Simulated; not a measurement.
# Mn3B4W: one candidate structure, part 2 of 2

Where does Mn3B4W go from the start given, VCu3S4 type (P-43m, No. 215)?

DFT PBE, scalar-relativistic, plane waves, PAW. Earlier steps stand in the parts before.

## Step 4: Relaxing cell and atoms

File input.yaml:

```yaml
crystal:
  lattice:
    - [4.7875780145, 0.0, 0.0]
    - [0.0, 4.7875780145, 0.0]
    - [0.0, 0.0, 4.7875780145]
  atoms:
    - { symbol: Mn, position: [0.5, 0.0, 0.0], spin: 1.43 }
    - { symbol: Mn, position: [0.0, 0.5, 0.0], spin: 1.43 }
    - { symbol: Mn, position: [0.0, 0.0, 0.5], spin: 1.43 }
    - { symbol: B, position: [0.2658672847, 0.2658672847, 0.2658672847] }
    - { symbol: B, position: [0.2658672847, 0.7341327153, 0.7341327153] }
    - { symbol: B, position: [0.7341327153, 0.7341327153, 0.2658672847] }
    - { symbol: B, position: [0.7341327153, 0.2658672847, 0.7341327153] }
    - { symbol: W, position: [0.0, 0.0, 0.0] }
basis:
  ecutwfc: 420
kpoints:
  mp_grid: { grid: [8, 8, 8] }
hamiltonian:
  xc: pbe
scf:
  occupations: { method: gaussian, width: 0.1 }
output:
  forces: true
  stress: true
  eigenvalues: true
  populations: true
magnetization:
  spin_polarized: true
relax:
  adjacent_minimum: "off"
  f_tol: 0.01
  max_steps: 80
  cell: { stress_tol: 0.05 }
```

On the command line:

```sh
dft run input.yaml --threads 1 --pin off --max-ram 2560MiB --backend cpu --events-out ev --progress --plain --runs-dir out
```

Log:

```text
Warning: RAYON_NUM_THREADS=1 ignored (pool sized by the plan → 1); use --threads N
Engine: dft, aarch64-unknown-linux-gnu
Pseudopotentials: kind: paw
Pseudopotential: Mn, paw, valence charge 15, recommended cutoff 420 eV (normal), Mn.paw
Pseudopotential: B, paw, valence charge 3, recommended cutoff 420 eV (normal), B.paw
Pseudopotential: W, paw, valence charge 14, recommended cutoff 420 eV (normal), W.paw
Functional definition: PBE
  parameter kappa = 0.804
  parameter beta = 0.06672455060314922
  exchange = pbe_x(kappa = kappa, mu = beta*pi^2/3)
  correlation = pbe_c(beta = beta)
Crystal: 8 atoms, lattice volume = 109.736 Å³
Basis set: ecut = 420 eV, 2109 PW (Γ), exchange–correlation on 72×72×72 points (8 copies of the dense FFT grid, shifted against one another)
Bands: 46, of which v1, the nominal top of the filled ones, is band 36 counted from 1 (35 counted from 0)
Symmetry: 24 space group operations
Space group: P-43m (ITA 215), of the structure as read, at distance tolerance 4.8e-5 Å
Magnetic group: BNS 215.70 (UNI 1572), of the structure as read, at distance tolerance 4.8e-5 Å
k-points: 35 of 512 (time reversal used)
Non-local potential: Mn, projectors of the file, l = 0: 3, l = 1: 2, l = 2: 3, l = 3: 1
Non-local potential: B, projectors of the file, l = 0: 2, l = 1: 2, l = 2: 1
Non-local potential: W, projectors of the file, l = 0: 3, l = 1: 2, l = 2: 2, l = 3: 1
PAW form: soft (Blöchl's): semilocal exchange-correlation on the pseudo side does not see the compensation charge
PAW one-centre angular grid: Mn, 590 points (default); XC on 64 Gauss nodes
PAW one-centre angular grid: B, 110 points (default); XC on 64 Gauss nodes
PAW one-centre angular grid: W, 590 points (default); XC on 64 Gauss nodes
Initial density: superposition of atomic densities (chi_scale 0.1, normalization cell, long waves kept (reshape's long-wave potential 0.00 eV rms))
Starting moments: Σ|m| = 4.29 μB on 3 of 8 sites
Initial wavefunctions: pseudopotential atomic-orbital guess
Functional: x = pbe(κ = 0.804, μ = 0.2195149727645171), c = pbe(β = 0.06672455060314922)
SCF iter   1: F=—  HF=-22694.106380 eV  |F-HF|=—  |Δ(HF+E_count)|=         —  Δρ=4.79e-2 (↑3.96e-2 ↓4.79e-2)  dr2=7.65e0  dr2_m=2.91e-1  M=3.916 μB ∫|m|=4.527 μB  β_m=0.30  ethr=3.10e-3  ⟨swp⟩=5.6  Hψ=11524  notcnv=0
Mixer restart at iter 1: flushing history
preconditioner: auto → Kerker (q_TF=auto, 2.537 Å⁻¹)  [metal: Δε(μ)=0.008 eV  Ē_g=5.038 eV  σ=0.100 eV  W_gap=0.04  n_scr=26 (ndim 8)  ℏωp=22.1 eV  f_vac=0.000  D(μ)=8.22/eV (n_scr^D=80)]
spin=Collinear: Kerker preconditioning applied to the charge; magnetization (m = ρ↑ − ρ↓) channel mixes plain (no charge-response kernel on spin).
SCF iter   2: F=—  HF=-22691.877936 eV  |F-HF|=—  |Δ(HF+E_count)|=    2.23e0  Δρ=3.01e-2 (↑2.88e-2 ↓3.01e-2)  dr2=3.66e0  dr2_m=2.14e-1  M=4.037 μB ∫|m|=4.659 μB  β_m=0.45  ethr=3.10e-3  ⟨swp⟩=2.0  Hψ=5574  notcnv=0  defer=198
SCF iter   3: F=—  HF=-22693.328372 eV  |F-HF|=—  |Δ(HF+E_count)|=    1.45e0  Δρ=1.84e-2 (↑1.82e-2 ↓1.84e-2)  dr2=2.11e0  dr2_m=7.13e-2  M=3.961 μB ∫|m|=4.700 μB  β_m=0.72  ethr=3.10e-3  ⟨swp⟩=2.1  Hψ=5059  notcnv=0  defer=198
SCF iter   4: F=—  HF=-22694.416763 eV  |F-HF|=—  |Δ(HF+E_count)|=    1.09e0  Δρ=1.49e-2 (↑1.49e-2 ↓1.29e-2)  dr2=1.21e0  dr2_m=7.00e-3  M=3.781 μB ∫|m|=4.753 μB  β_m=0.69  ethr=2.98e-3  ⟨swp⟩=2.1  Hψ=4634  notcnv=0  defer=209
SCF iter   5: F=—  HF=-22694.390233 eV  |F-HF|=—  |Δ(HF+E_count)|=   2.65e-2  Δρ=6.07e-3 (↑6.07e-3 ↓3.55e-3)  dr2=7.52e-2  dr2_m=4.10e-3  M=3.514 μB ∫|m|=4.713 μB  β_m=0.82  ethr=1.70e-3  ⟨swp⟩=2.7  Hψ=4995  notcnv=0  defer=209
SCF iter   6: F=—  HF=-22694.440663 eV  |F-HF|=—  |Δ(HF+E_count)|=         —  Δρ=8.01e-3 (↑8.01e-3 ↓2.08e-3)  dr2=7.60e-2  dr2_m=1.46e-2  M=3.310 μB ∫|m|=4.581 μB  β_m=0.82  ethr=1.06e-4  ⟨swp⟩=2.0  Hψ=4197  notcnv=0  defer=217
Mixer restart at iter 6: flushing history
SCF iter   7: F=—  HF=-22694.461671 eV  |F-HF|=—  |Δ(HF+E_count)|=   2.10e-2  Δρ=6.41e-3 (↑6.41e-3 ↓4.54e-3)  dr2=1.04e-1  dr2_m=9.95e-4  M=3.384 μB ∫|m|=4.628 μB  β_m=0.62  ethr=1.06e-4  ⟨swp⟩=2.0  Hψ=5944  notcnv=0  defer=217
SCF iter   8: F=—  HF=-22694.448507 eV  |F-HF|=—  |Δ(HF+E_count)|=   1.32e-2  Δρ=1.26e-3 (↑1.26e-3 ↓1.09e-3)  dr2=1.72e-3  dr2_m=1.11e-3  M=3.305 μB ∫|m|=4.572 μB  β_m=0.81  ethr=1.06e-4  ⟨swp⟩=2.2  Hψ=5193  notcnv=0  defer=217
SCF iter   9: F=—  HF=-22694.448943 eV  |F-HF|=—  |Δ(HF+E_count)|=   4.36e-4  Δρ=5.87e-4 (↑3.08e-4 ↓5.87e-4)  dr2=9.88e-4  dr2_m=2.44e-5  M=3.277 μB ∫|m|=4.545 μB  β_m=0.91  ethr=2.43e-6  ⟨swp⟩=2.0  Hψ=4841  notcnv=0  defer=217
SCF iter  10: F=—  HF=-22694.448928 eV  |F-HF|=—  |Δ(HF+E_count)|=   1.47e-5  Δρ=7.40e-5 (↑6.10e-5 ↓7.40e-5)  dr2=1.49e-5  dr2_m=3.32e-6  M=3.259 μB ∫|m|=4.527 μB  β_m=0.95  ethr=1.39e-6  ⟨swp⟩=2.0  Hψ=4138  notcnv=0  defer=217
SCF iter  11: F=—  HF=-22694.448926 eV  |F-HF|=—  |Δ(HF+E_count)|=   2.41e-6  Δρ=1.56e-5 (↑1.56e-5 ↓1.08e-5)  dr2=1.13e-6  dr2_m=3.52e-8  M=3.257 μB ∫|m|=4.525 μB  β_m=0.98  ethr=2.10e-8  ⟨swp⟩=2.2  Hψ=4532  notcnv=0  defer=217
SCF iter  12: F=—  HF=-22694.448926 eV  |F-HF|=—  |Δ(HF+E_count)|=   2.32e-7  Δρ=7.28e-6 (↑7.28e-6 ↓4.60e-6)  dr2=1.82e-7  dr2_m=5.84e-9  M=3.257 μB ∫|m|=4.524 μB  β_m=0.99  ethr=1.60e-9  ⟨swp⟩=2.0  Hψ=4548  notcnv=0  defer=217
SCF iter  13: F=-22694.448926 eV  HF=-22694.448926 eV  |F-HF|=2.18e-8  |Δ(HF+E_count)|=   6.87e-9  Δρ=2.22e-6 (↑1.88e-6 ↓2.22e-6)  dr2=3.05e-8  dr2_m=6.96e-10  M=3.257 μB ∫|m|=4.524 μB  ethr=1.41e-10  ⟨swp⟩=9.2  Hψ=13494  notcnv=0
SCF 1 converged in 13 iterations: F = -22694.448926 eV  dr2 = 3.05e-8
relax step   1: F+E_penalty+E_count = -22694.44892627 eV  Δ(F+E_penalty+E_count) = +0.000e0 eV  max|allowed force component| = 3.756e-2 eV/Å  Δτ_max = 0.0000 Å  P = -0.671 GPa  Ω = 109.736 Å³  (13 SCF iters, dr2 threshold 1.00e-7 eV, accepted)
[... from here on, the SCF cycles and remarks between the steps are left out ...]
relax step   2: F+E_penalty+E_count = -22694.45661663 eV  Δ(F+E_penalty+E_count) = -7.690e-3 eV  max|allowed force component| = 4.827e-2 eV/Å  Δτ_max = 0.0125 Å  P = -0.372 GPa  Ω = 108.705 Å³  energy of the carried Pulay correction = +6.159e-4 eV  (9 SCF iters, dr2 threshold 8.00e-7 eV, accepted)
relax step   3: F+E_penalty+E_count = -22694.49789079 eV  Δ(F+E_penalty+E_count) = -4.127e-2 eV  max|allowed force component| = 8.289e-2 eV/Å  Δτ_max = 0.1577 Å  P = +1.397 GPa  Ω = 99.406 Å³  energy of the carried Pulay correction = +6.451e-3 eV  (10 SCF iters, dr2 threshold 3.46e-7 eV, accepted)
relax step   4: F+E_penalty+E_count = -22694.52664958 eV  Δ(F+E_penalty+E_count) = -2.876e-2 eV  max|allowed force component| = 1.128e-1 eV/Å  Δτ_max = 0.0638 Å  P = +0.356 GPa  Ω = 97.350 Å³  energy of the carried Pulay correction = +7.812e-3 eV  (10 SCF iters, dr2 threshold 8.00e-7 eV, accepted)
relax step   5: F+E_penalty+E_count = -22694.88676043 eV  Δ(F+E_penalty+E_count) = -3.601e-1 eV  max|allowed force component| = 5.560e-1 eV/Å  Δτ_max = 0.1940 Å  P = +4.470 GPa  Ω = 88.943 Å³  energy of the carried Pulay correction = +1.367e-2 eV  (9 SCF iters, dr2 threshold 7.95e-7 eV, accepted)
relax step   6: F+E_penalty+E_count = -22695.47759427 eV  Δ(F+E_penalty+E_count) = -5.908e-1 eV  max|allowed force component| = 3.471e-1 eV/Å  Δτ_max = 0.1945 Å  P = +4.744 GPa  Ω = 86.129 Å³  energy of the carried Pulay correction = +1.575e-2 eV  (9 SCF iters, dr2 threshold 8.00e-7 eV, accepted)
relax step   7: F+E_penalty+E_count = -22695.38511467 eV  Δ(F+E_penalty+E_count) = +9.248e-2 eV  max|allowed force component| = 1.082e0 eV/Å  Δτ_max = 0.1949 Å  P = +7.705 GPa  Ω = 91.582 Å³  energy of the carried Pulay correction = +1.178e-2 eV  (12 SCF iters, dr2 threshold 8.00e-7 eV, rejected (line search))
relax step   8: F+E_penalty+E_count = -22695.58070930 eV  Δ(F+E_penalty+E_count) = -1.031e-1 eV  max|allowed force component| = 3.255e-1 eV/Å  Δτ_max = 0.0489 Å  P = -3.836 GPa  Ω = 92.959 Å³  energy of the carried Pulay correction = +1.081e-2 eV  (14 SCF iters, accepted)
relax step   9: F+E_penalty+E_count = -22695.65316441 eV  Δ(F+E_penalty+E_count) = -7.246e-2 eV  max|allowed force component| = 1.257e-1 eV/Å  Δτ_max = 0.0694 Å  P = +1.575 GPa  Ω = 91.638 Å³  energy of the carried Pulay correction = +1.174e-2 eV  (10 SCF iters, dr2 threshold 8.00e-7 eV, accepted)
relax step  10: F+E_penalty+E_count = -22695.66033818 eV  Δ(F+E_penalty+E_count) = -7.174e-3 eV  max|allowed force component| = 1.824e-3 eV/Å  Δτ_max = 0.0122 Å  P = +0.146 GPa  Ω = 92.113 Å³  energy of the carried Pulay correction = +1.140e-2 eV  (9 SCF iters, dr2 threshold 8.00e-7 eV, accepted)
relax step  11: F+E_penalty+E_count = -22695.66033262 eV  Δ(F+E_penalty+E_count) = +5.561e-6 eV  max|allowed force component| = 2.313e-3 eV/Å  Δτ_max = 0.0001 Å  P = +0.056 GPa  Ω = 92.194 Å³  energy of the carried Pulay correction = +1.135e-2 eV  (10 SCF iters, dr2 threshold 5.30e-8 eV, accepted)
relax step  12: F+E_penalty+E_count = -22695.66027999 eV  Δ(F+E_penalty+E_count) = +5.262e-5 eV  max|allowed force component| = 1.939e-4 eV/Å  Δτ_max = 0.0014 Å  P = +0.001 GPa  Ω = 92.316 Å³  energy of the carried Pulay correction = +1.126e-2 eV  (10 SCF iters, dr2 threshold 7.91e-9 eV, accepted)
relax step  13: F+E_penalty+E_count = -22695.65247191 eV  Δ(F+E_penalty+E_count) = +7.808e-3 eV  max|allowed force component| = 1.571e-3 eV/Å  Δτ_max = 0.0000 Å  P = -0.064 GPa  Ω = 92.316 Å³  stress off target by 6.40e-2 GPa  SCF on the basis re-selected at this cell (its energy is not comparable with the rows above)  (12 SCF iters)
relax step  14: F+E_penalty+E_count = -22695.65260047 eV  Δ(F+E_penalty+E_count) = -1.286e-4 eV  max|allowed force component| = 3.210e-5 eV/Å  Δτ_max = 0.0013 Å  P = -0.001 GPa  Ω = 92.192 Å³  energy of the carried Pulay correction = +9.621e-5 eV  (10 SCF iters, dr2 threshold 1.03e-8 eV, accepted)
relax step  15: F+E_penalty+E_count = -22695.65248855 eV  Δ(F+E_penalty+E_count) = +1.119e-4 eV  max|allowed force component| = 7.526e-5 eV/Å  Δτ_max = 0.0000 Å  P = -0.002 GPa  Ω = 92.192 Å³  stress off target by 1.89e-3 GPa  SCF on the basis re-selected at this cell (its energy is not comparable with the rows above)  (7 SCF iters)
basis re-selected at this cell: Δ(F+E_penalty+E_count) = +1.119e-4 eV, ΔP = -0.000 GPa vs the last step (what re-selecting the basis moved, of the pressure what is left beyond the Pulay correction that the steps carried, after the strain that the cell walked since its last selection, with what the two solves' SCF thresholds leave and, on support functions, any second-order correction that the steps lacked; it is no measure of the basis error at this ecutwfc). This SCF's stress stands 1.89e-3 GPa from its target on what of the cell is left free (relax.cell.stress_tol is 5.00e-2 GPa) and its largest allowed force component is 7.53e-5 eV/Å (relax.f_tol is 1.00e-2 eV/Å): within both
SCF converged after 7 iterations
Magnetization: 5.5213 μB (38.2606 up, 32.7394 down)
Absolute magnetization: 7.3223 μB (∫|ρ↑−ρ↓|, with the PAW one-centre terms)
Spin contamination: 0.4429 ħ² per cell (⟨S²⟩ above its minimum at these occupations)
Per-site moments (μB) at R_I (Å): [(1.955081274877042, 0.9317344645102368), (1.9550812748770419, 0.9317344645102368), (1.955081274877045, 0.9317344645102368), (-0.04261720503636181, 0.7707567778625889), (-0.04261720503636155, 0.7707567778625889), (-0.042617205036361745, 0.7707567778625889), (-0.0426172050363617, 0.7707567778625889), (-0.3501355378136997, 0.9317344645102368)]
Free energy (F): -22695.652489 eV
Harris-Foulkes:  -22695.652489 eV  (|F-HF|=1.09e-11)
Internal energy: -22695.620054 eV  (E = F + TS)
E sigma→0 (E₀):  -22695.636271 eV
Entropy (-TS):   -0.032435 eV (-4.054 meV/atom)
Fermi energy:    13.737316 eV
--- Per-component energies (eV) ---
  E_band       = -886.001517
  E_kinetic    = 1555.102486
  E_local      = -8335.522522  (includes V_loc(G=0)·N_el)
  E_nonlocal   = 783.148643
  E_hartree    = 3487.551238
  E_xc         = -731.359251
  E_vxc        = -821.410006  (∫ρ·V_xc dr)
  E_paw        = -12783.261111  (= ΣΔE_a)
  E_vpaw       = -1042.422359  (= ΣTr[D̂ρ^β])
  E_aug_tail   = -0.000105  (compensation charges beyond the density's cutoff)
  E_ewald      = -6671.279432
  E_smearing   = -0.032435  (= −TS)
  E_closure    = -0.000000  (closes the sum)
  Σ components = -22695.652489   (vs F -22695.652489, Δ=0.00e0)
--- Forces (eV/Å), atoms counted from 1 ---
  atom   1  Mn    -0.00000000     0.00000000     0.00000000
  atom   2  Mn    -0.00000000     0.00000000    -0.00000000
  atom   3  Mn    -0.00000000    -0.00000000    -0.00000000
  atom   4  B     -0.00007526    -0.00007526    -0.00007526
  atom   5  B     -0.00007526     0.00007526     0.00007526
  atom   6  B      0.00007526     0.00007526    -0.00007526
  atom   7  B      0.00007526    -0.00007526     0.00007526
  atom   8  W     -0.00000000    -0.00000000     0.00000000
  max |Σ_I F_I| component: 1.10e-16 eV/Å
--- Stress (GPa, compression-positive) ---
       -0.001888       0.000000       0.000000
        0.000000      -0.001888       0.000000
        0.000000       0.000000      -0.001888
  P = ⅓ Tr σ = -0.0019 GPa (-0.019 kbar)
--- Band table (eV; the first three rows and the last of 70) ---
  k-point 0 ↑: bands = ["-66.5541", "-66.5415", "-66.5415", "-59.9591", "-35.4064", "-35.4064", "-35.4064", "-35.3311", "-35.3311", "-35.3311", "-35.3249", "-35.3249", "-35.3249", "-24.2884", "-24.2884", "-24.2884", "1.1638", "6.5870", "7.8522", "7.8522", "7.8522", "8.7006", "8.7006", "9.2514", "9.2514", "9.2514", "9.7390", "9.7390", "10.4751", "11.3214", "11.3214", "11.3214", "12.6337", "12.6337", "12.6337", "12.6356", "13.4145", "13.4145", "14.9049", "14.9049", "14.9049", "16.9398", "16.9398", "16.9398", "17.0774", "17.0774"]
[... 3 lines left out ...]
--- Relaxed structure (13 steps of the walk, 12 accepted, 2 SCFs on fresh bases) ---
  F+E_penalty+E_count = -22695.65248855 eV   max|allowed force component| = 7.526e-5 eV/Å   (the final SCF, on the basis selected at the relaxed cell)
  cell:  # Å, volume = 92.1923 Å³
    - [4.517500433989027, 1.0793232396670133e-33, 3.237967729088986e-33]
    - [5.657419211637507e-34, 4.517500433989027, 6.692604566833591e-33]
    - [9.828259547782829e-33, 6.981494348735443e-33, 4.517500433989027]
  atoms:
    - { symbol: Mn, position: [0.5, -3.3516304286189855e-18, -6.340922432522402e-19] }
    - { symbol: Mn, position: [-5.431537909554621e-19, 0.5, -6.340922432522402e-19] }
    - { symbol: Mn, position: [-5.431537909554618e-19, -3.3516304286189843e-18, 0.5] }
    - { symbol: B, position: [0.3537653792385442, 0.3537653792385442, 0.3537653792385442] }
    - { symbol: B, position: [0.3537653792385442, 0.6462346207614557, 0.6462346207614557] }
    - { symbol: B, position: [0.6462346207614557, 0.6462346207614557, 0.3537653792385442] }
    - { symbol: B, position: [0.6462346207614557, 0.3537653792385442, 0.6462346207614557] }
    - { symbol: W, position: [-5.43153790955463e-19, -3.3516304286189847e-18, -6.340922432522403e-19] }
--- Löwdin populations: 8 sites ---
  site symbol       q [e]    m [muB]
     0     Mn     14.4289     2.1725
     1     Mn     14.4289     2.1725
     2     Mn     14.4289     2.1725
     3      B      3.4108    -0.0876
     4      B      3.4108    -0.0876
     5      B      3.4108    -0.0876
     6      B      3.4108    -0.0876
     7      W     13.7365    -0.6261
  spilling = 0.004695 (of n_electrons = 71.000000)
```

Run time: 14 min. Hardware: 1 thread of Arm Neoverse V2, shared host; peak memory 0.56 GiB.

Relaxation path:

```csv
step,energy from step 1 (eV/cell),largest force component (eV/Å),pressure (GPa),volume (Å³)
1,0.0000,0.0376,-0.67,109.74
2,-0.0077,0.0483,-0.37,108.71
3,-0.0490,0.0829,1.40,99.41
4,-0.0777,0.1128,0.36,97.35
5,-0.4378,0.5560,4.47,88.94
6,-1.0287,0.3471,4.74,86.13
7,-0.9362,1.0817,7.70,91.58
8,-1.1318,0.3255,-3.84,92.96
9,-1.2042,0.1257,1.58,91.64
10,-1.2114,0.0018,0.15,92.11
11,-1.2114,0.0023,0.06,92.19
12,-1.2114,0.0002,0.00,92.32
13,-1.2035,0.0016,-0.06,92.32
14,-1.2037,0.0000,0.00,92.19
15,-1.2036,0.0001,0.00,92.19
```

Step 1 is the start. Steps 13, 15 each repeat the geometry before them on a plane-wave basis chosen anew, so the energy can jump there without any move. Step 7 was tried and not accepted.

|  | before | after | change |
| --- | --- | --- | --- |
| a (Å) | 4.788 | 4.518 | -5.6 % |
| b (Å) | 4.788 | 4.518 | -5.6 % |
| c (Å) | 4.788 | 4.518 | -5.6 % |
| volume (Å³/atom) | 13.72 | 11.52 | -16.0 % |
| shortest distance (Å) | 2.121 | 1.869 | -11.9 % |
| space group (0.01 Å) | P-43m | P-43m | same |

The run keeps the 24 symmetry operations of the start, so it could not have lowered the symmetry.

Site by site:

```tsv
atom	moment in the atom's sphere (μB)	Löwdin electrons
Mn1	1.96	14.43
Mn2	1.96	14.43
Mn3	1.96	14.43
B4	-0.04	3.41
B5	-0.04	3.41
B6	-0.04	3.41
B7	-0.04	3.41
W8	-0.35	13.74
```

The Löwdin counts miss 0.33 of the 71 electrons, which the atomic orbitals do not span, so they are no charges.

## Step 5: Relaxation repeated from the new cell

File input.yaml:

```yaml
crystal:
  lattice:
    - [4.517500434, 0.0, 0.0]
    - [0.0, 4.517500434, 0.0]
    - [0.0, 0.0, 4.517500434]
  atoms:
    - { symbol: Mn, position: [0.5, 0.0, 0.0], spin: 2.15 }
    - { symbol: Mn, position: [0.0, 0.5, 0.0], spin: 2.15 }
    - { symbol: Mn, position: [0.0, 0.0, 0.5], spin: 2.15 }
    - { symbol: B, position: [0.3537653792, 0.3537653792, 0.3537653792] }
    - { symbol: B, position: [0.3537653792, 0.6462346208, 0.6462346208] }
    - { symbol: B, position: [0.6462346208, 0.6462346208, 0.3537653792] }
    - { symbol: B, position: [0.6462346208, 0.3537653792, 0.6462346208] }
    - { symbol: W, position: [0.0, 0.0, 0.0], spin: -0.39 }
basis:
  ecutwfc: 420
kpoints:
  mp_grid: { grid: [8, 8, 8] }
hamiltonian:
  xc: pbe
scf:
  occupations: { method: gaussian, width: 0.1 }
output:
  forces: true
  stress: true
  eigenvalues: true
  populations: true
magnetization:
  spin_polarized: true
relax:
  adjacent_minimum: "off"
  f_tol: 0.01
  max_steps: 80
  cell: { stress_tol: 0.05 }
```

On the command line:

```sh
dft run input.yaml --threads 1 --pin off --max-ram 2560MiB --backend cpu --events-out ev --progress --plain --runs-dir out
```

Log, cut to the lines that bear on the results:

```text
Warning: RAYON_NUM_THREADS=1 ignored (pool sized by the plan → 1); use --threads N
[...]
[... 5 set-up lines as earlier in the session ...]
[...]
Crystal: 8 atoms, lattice volume = 92.192 Å³
Basis set: ecut = 420 eV, 1791 PW (Γ), exchange–correlation on 64×64×64 points (8 copies of the dense FFT grid, shifted against one another)
Bands: 47, of which v1, the nominal top of the filled ones, is band 36 counted from 1 (35 counted from 0)
[... 1 set-up line as earlier in the session ...]
Space group: P-43m (ITA 215), of the structure as read, at distance tolerance 4.5e-5 Å
Magnetic group: BNS 215.70 (UNI 1572), of the structure as read, at distance tolerance 4.5e-5 Å
[...]
  cell:  # Å, volume = 92.1923 Å³
    - [4.517500434, 0.0, 0.0]
    - [0.0, 4.517500434, 0.0]
    - [0.0, 0.0, 4.517500434]
  atoms:
    - { symbol: Mn, position: [0.5, 0.0, 0.0] }
    - { symbol: Mn, position: [0.0, 0.5, 0.0] }
    - { symbol: Mn, position: [0.0, 0.0, 0.5] }
    - { symbol: B, position: [0.3537653792, 0.3537653792, 0.3537653792] }
    - { symbol: B, position: [0.3537653792, 0.6462346208, 0.6462346208] }
    - { symbol: B, position: [0.6462346208, 0.6462346208, 0.3537653792] }
    - { symbol: B, position: [0.6462346208, 0.3537653792, 0.6462346208] }
    - { symbol: W, position: [0.0, 0.0, 0.0] }
--- Löwdin populations: 8 sites ---
  site symbol       q [e]    m [muB]
     0     Mn     14.4289     2.1725
     1     Mn     14.4289     2.1725
     2     Mn     14.4289     2.1725
     3      B      3.4108    -0.0876
     4      B      3.4108    -0.0876
     5      B      3.4108    -0.0876
     6      B      3.4108    -0.0876
     7      W     13.7366    -0.6261
  spilling = 0.004695 (of n_electrons = 71.000000)
```

Wall time 95 s (1 thread of Arm Neoverse V2, shared host); peak memory 0.51 GiB.

Relaxation path:

| step | E - E(step 1) (eV/cell) | largest force component (eV/Å) | pressure (GPa) | volume (Å³) |
| --- | --- | --- | --- | --- |
| 1 | 0.0000 | 0.0001 | 0.00 | 92.19 |
| 2 | 0.0000 | 0.0001 | 0.00 | 92.19 |

Step 1 is the start. Step 2 repeats the geometry before it on a plane-wave basis chosen anew for that cell, so its energy need not be comparable with the rows above.

|  | before | after | change |
| --- | --- | --- | --- |
| a (Å) | 4.518 | 4.518 | 0.0 % |
| b (Å) | 4.518 | 4.518 | 0.0 % |
| c (Å) | 4.518 | 4.518 | 0.0 % |
| volume (Å³/atom) | 11.52 | 11.52 | 0.0 % |
| shortest distance (Å) | 1.869 | 1.869 | 0.0 % |
| space group (0.01 Å) | P-43m | P-43m | same |

Forces and stress were held to the start's 24 operations: a distortion of lower symmetry was not tested.

Per atom:

```tsv
atom	moment in the atom's sphere (μB)	Löwdin electrons
Mn1	1.96	14.43
Mn2	1.96	14.43
Mn3	1.96	14.43
B4	-0.04	3.41
B5	-0.04	3.41
B6	-0.04	3.41
B7	-0.04	3.41
W8	-0.35	13.74
```

The Löwdin counts miss 0.33 of the 71 electrons, which the atomic orbitals do not span, so they are no charges.

## Step 6: Results

This closing draws on all 2 parts. Changes of volume or cell count from the first structure of part 1.

Formation energies count from the elements, computed with the same settings in runs not shown here.

| quantity | value |
| --- | --- |
| cell | a = 4.518 Å, b = 4.518 Å, c = 4.518 Å, α = 90.00°, β = 90.00°, γ = 90.00° |
| space group | P-43m (No. 215) |
| volume | 11.52 Å³/atom |
| gap on the mesh | none (metal) |
| formation energy from the elements | +1.178 eV/atom |
| largest moment | 1.96 μB |

What this shows: The space group stayed P-43m, and from the first guess the volume went from 9.74 to 11.52 Å³/atom. The formation energy of +1.18 eV/atom is positive, so the elements lie lower than this structure; another structure of the compound can lie lower. The runs treat W without spin-orbit coupling.
